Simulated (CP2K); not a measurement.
# A workflow on triplet CSe

Wanted: energy and gradient (triplet CSe, UPBE/ccGRB-D), then energy and gradient (singlet CSe, PBE/ccGRB-T), then energy and gradient (triplet CSe, UPBE/ccGRB-T), then energy and forces (singlet CSe, PBE/ccGRB-Q), then energy and forces (triplet CSe, UPBE/ccGRB-Q) of CSe. 

The results are computed with CP2K 2026.2.

## 1. The structure to begin with

CSe: 2 atoms, total charge 0, spin state triplet. SMILES of the parent species: `[C][Se]`. The coordinates come from a PBE0-D4/def2-TZVP relaxation. That shape belongs to the parent species and isn't relaxed for this state.

Bond lengths: C1–Se2 1.671 Å.

## 2. Energy and gradient at UPBE/ccGRB-D (core potential) (run 1)

Contents of run.inp:

```
&GLOBAL
   PROJECT run
   RUN_TYPE ENERGY_FORCE
   PRINT_LEVEL MEDIUM
&END

&FORCE_EVAL
   METHOD QS
   &DFT
      BASIS_SET_FILE_NAME BASIS_ccGRB_UZH
      POTENTIAL_FILE_NAME POTENTIAL_UZH
      CHARGE 0
      MULTIPLICITY 3
      UNRESTRICTED_KOHN_SHAM T
      &QS
         METHOD GPW
         EPS_DEFAULT 1.0E-10
      &END
      # real-space grids
      &MGRID
         CUTOFF 400
         REL_CUTOFF 50
         NGRIDS 4
      &END
      # cluster boundary conditions
      &POISSON
         PERIODIC NONE
         POISSON_SOLVER MULTIPOLE
      &END
      # SCF settings
      &SCF
         SCF_GUESS ATOMIC
         EPS_SCF 1.0E-06
         MAX_SCF 40
         &OT ON
            MINIMIZER DIIS
            PRECONDITIONER FULL_ALL
         &END
         &OUTER_SCF
            EPS_SCF 1.0E-06
            MAX_SCF 8
         &END
      &END
      &XC
         &XC_FUNCTIONAL PBE
         &END
      &END
      # extra output
      &PRINT
         &MOMENTS
            PERIODIC F
            REFERENCE COM
            MAX_MOMENT 1
         &END
         &MO_CUBES
            NLUMO 1
            NHOMO -1
            WRITE_CUBE F
         &END
         &HIRSHFELD OFF
         &END
      &END
   &END
   &SUBSYS
      # vacuum box
      &CELL
         ABC [angstrom] 8.2 8.2 9.9
         PERIODIC NONE
      &END
      &COORD
         UNIT bohr
         C      0.0000000     0.0000000    -0.0161005
         Se     0.0000000     0.0000000     3.1421988
      &END
      &TOPOLOGY
         &CENTER_COORDINATES
         &END
      &END
      &KIND C
         BASIS_SET ccGRB-D-q4
         POTENTIAL GTH-PBE-q4
      &END
      &KIND Se
         BASIS_SET ccGRB-D-q6
         POTENTIAL GTH-PBE-q6
      &END
   &END
   # extra output
   &PRINT
      &FORCES ON
      &END
   &END
&END
```

The run is started by

```
$ OMP_NUM_THREADS=2 cp2k.psmp -i run.inp > run.out 2>&1
```

What it wrote, shortened:

```text
CP2K| version string:                                       CP2K version 2026.2
[...]
 GLOBAL| Method name                                                        CP2K
[...]
 GLOBAL| Run type                                                   ENERGY_FORCE
[...]
 DFT| Spin unrestricted (spin-polarized) Kohn-Sham calculation               UKS
 DFT| Multiplicity                                                             3
[...]
 DFT| Charge                                                                   0
[...]
 FUNCTIONAL| PBE:
 QS| Method:                                                                 GPW
[...]
 QS| Density cutoff [a.u.]:                                                200.0
[...]
 QS| Relative density cutoff [a.u.]:                                        25.0
[...]
                             - Atoms:                                          2
[...]
                             - Spherical basis functions:                     26
[...]
 Number of electrons:                                                          6
[...]
     1 OT DIIS     0.15E+00    0.6     0.08295325       -14.5663136782 -1.46E+01
[...]
    15 OT DIIS     0.15E+00    0.7     0.00000081       -14.8554434720 -2.38E-08
  *** SCF run converged in    15 steps ***
[...]
  Overlap energy of the core charge distribution:               0.00000191377166
  Self energy of the core charge distribution:                -33.22712887750730
  Core Hamiltonian energy:                                      8.42190709709461
  Hartree energy:                                              13.59058631948963
  Exchange-correlation energy:                                 -3.64080992485322
  Total energy:                                               -14.85544347200461
[...]
                     Mulliken Population Analysis
 #  Atom  Element  Kind  Atomic population (alpha,beta) Net charge  Spin moment
       1     C        1         2.867905     1.180072    -0.047977     1.687832
       2     Se       2         3.132095     2.819928     0.047977     0.312168
 # Total charge and spin        6.000000     4.000000     0.000000     2.000000
[...]
  Dipole moment [Debye]
    X= -0.1420416E-04 Y= -0.9347648E-05 Z=  0.3193555E+00  Total=      0.3193555
[...]
 HOMO - LUMO gap [eV] :    1.428400
[...]
 ENERGY| Total FORCE_EVAL ( QS ) energy [hartree]            -14.855443475724339
 FORCES| Atomic forces [hartree/bohr]
 FORCES|   Atom     x               y               z               |f|
 FORCES|      1 -1.14008821E-07 -4.77864281E-08 -6.76976334E-02   6.76976334E-02
 FORCES|      2  1.12764661E-07  4.71837534E-08  6.77752580E-02   6.77752580E-02
 FORCES| Sum    -1.24416048E-09 -6.02674696E-10  7.76245839E-05
 FORCES| Total atomic force                                       7.76245839E-05
[...]
```

It took 38 s on 2 threads of Arm Neoverse V1, shared host; peak memory 0.72 GiB.

## 3. The singlet: energy and gradient at PBE/ccGRB-T (core potential) (run 2)

Contents of qs.inp:

```
&GLOBAL
   PROJECT qs
   RUN_TYPE ENERGY_FORCE
   PRINT_LEVEL MEDIUM
&END GLOBAL

&FORCE_EVAL
   METHOD QUICKSTEP
   &DFT
      BASIS_SET_FILE_NAME BASIS_ccGRB_UZH
      POTENTIAL_FILE_NAME POTENTIAL_UZH
      &QS
         METHOD GPW
         EPS_DEFAULT 1.0E-10
      &END QS
      &MGRID
         CUTOFF 400
         REL_CUTOFF 50
         NGRIDS 4
      &END MGRID
      &POISSON
         PERIODIC NONE
         POISSON_SOLVER MULTIPOLE
      &END POISSON
      &SCF
         SCF_GUESS ATOMIC
         EPS_SCF 1.0E-06
         MAX_SCF 50
         &OT
            MINIMIZER DIIS
            PRECONDITIONER FULL_ALL
         &END OT
         &OUTER_SCF
            EPS_SCF 1.0E-06
            MAX_SCF 5
         &END OUTER_SCF
      &END SCF
      &XC
         &XC_FUNCTIONAL PBE
         &END XC_FUNCTIONAL
      &END XC
      &PRINT
         &MOMENTS
            PERIODIC F
            REFERENCE COM
            MAX_MOMENT 1
         &END MOMENTS
         &MO_CUBES
            NLUMO 5
            NHOMO -1
            WRITE_CUBE F
         &END MO_CUBES
         &HIRSHFELD OFF
         &END HIRSHFELD
      &END PRINT
   &END DFT
   &SUBSYS
      &CELL
         ABC 8.2 8.2 9.9
         PERIODIC NONE
      &END CELL
      &COORD
         UNIT bohr
         C      0.0000000     0.0000000    -0.0161005
         Se     0.0000000     0.0000000     3.1421988
      &END COORD
      &TOPOLOGY
         &CENTER_COORDINATES
         &END CENTER_COORDINATES
      &END TOPOLOGY
      &KIND C
         BASIS_SET ccGRB-T-q4
         POTENTIAL GTH-PBE-q4
      &END KIND
      &KIND Se
         BASIS_SET ccGRB-T-q6
         POTENTIAL GTH-PBE-q6
      &END KIND
   &END SUBSYS
   &PRINT
      &FORCES ON
      &END FORCES
   &END PRINT
&END FORCE_EVAL
```

The run is started by

```
$ OMP_NUM_THREADS=2 cp2k.psmp qs.inp > qs.out
```

What it wrote, shortened:

```text
CP2K| version string:                                       CP2K version 2026.2
[...]
 GLOBAL| Method name                                                        CP2K
[...]
 GLOBAL| Run type                                                   ENERGY_FORCE
[...]
 DFT| Spin restricted Kohn-Sham (RKS) calculation                            RKS
 DFT| Multiplicity                                                             1
[...]
 DFT| Charge                                                                   0
[...]
 FUNCTIONAL| PBE:
 QS| Method:                                                                 GPW
[...]
 QS| Density cutoff [a.u.]:                                                200.0
[...]
 QS| Relative density cutoff [a.u.]:                                        25.0
[...]
                             - Atoms:                                          2
[...]
                             - Spherical basis functions:                     58
[...]
 Number of electrons:                                                         10
[...]
     1 OT DIIS     0.15E+00    0.4     0.16964391       -14.0380621590 -1.40E+01
[...]
    32 OT DIIS     0.15E+00    0.4     0.00000098       -14.9775250763 -5.44E-11
  *** SCF run converged in    32 steps ***
[...]
  Overlap energy of the core charge distribution:               0.00000191377166
  Self energy of the core charge distribution:                -33.22712887750730
  Core Hamiltonian energy:                                      8.21469935109398
  Hartree energy:                                              13.62713851674217
  Exchange-correlation energy:                                 -3.59223598040253
  Total energy:                                               -14.97752507630201
[...]
  Dipole moment [Debye]
    X=  0.1061216E-04 Y= -0.8222738E-05 Z=  0.2093913E+01  Total=      2.0939133
[...]
 HOMO - LUMO gap [eV] :    3.631992
[...]
 ENERGY| Total FORCE_EVAL ( QS ) energy [hartree]            -14.977525076354917
 FORCES| Atomic forces [hartree/bohr]
 FORCES|   Atom     x               y               z               |f|
 FORCES|      1 -1.76919408E-06 -6.88037515E-07 -3.21352519E-02   3.21352519E-02
 FORCES|      2  1.76990328E-06  6.88239169E-07  3.23072545E-02   3.23072546E-02
 FORCES| Sum     7.09200303E-10  2.01654637E-10  1.72002653E-04
 FORCES| Total atomic force                                       1.72002653E-04
[...]
```

Wall time 15 s (2 threads of Arm Neoverse V1, shared host); peak memory 0.59 GiB.

Runs 3 to 4 aren't shown in full; the table further down has their settings and results.

(Continued in part 2 of 2.)
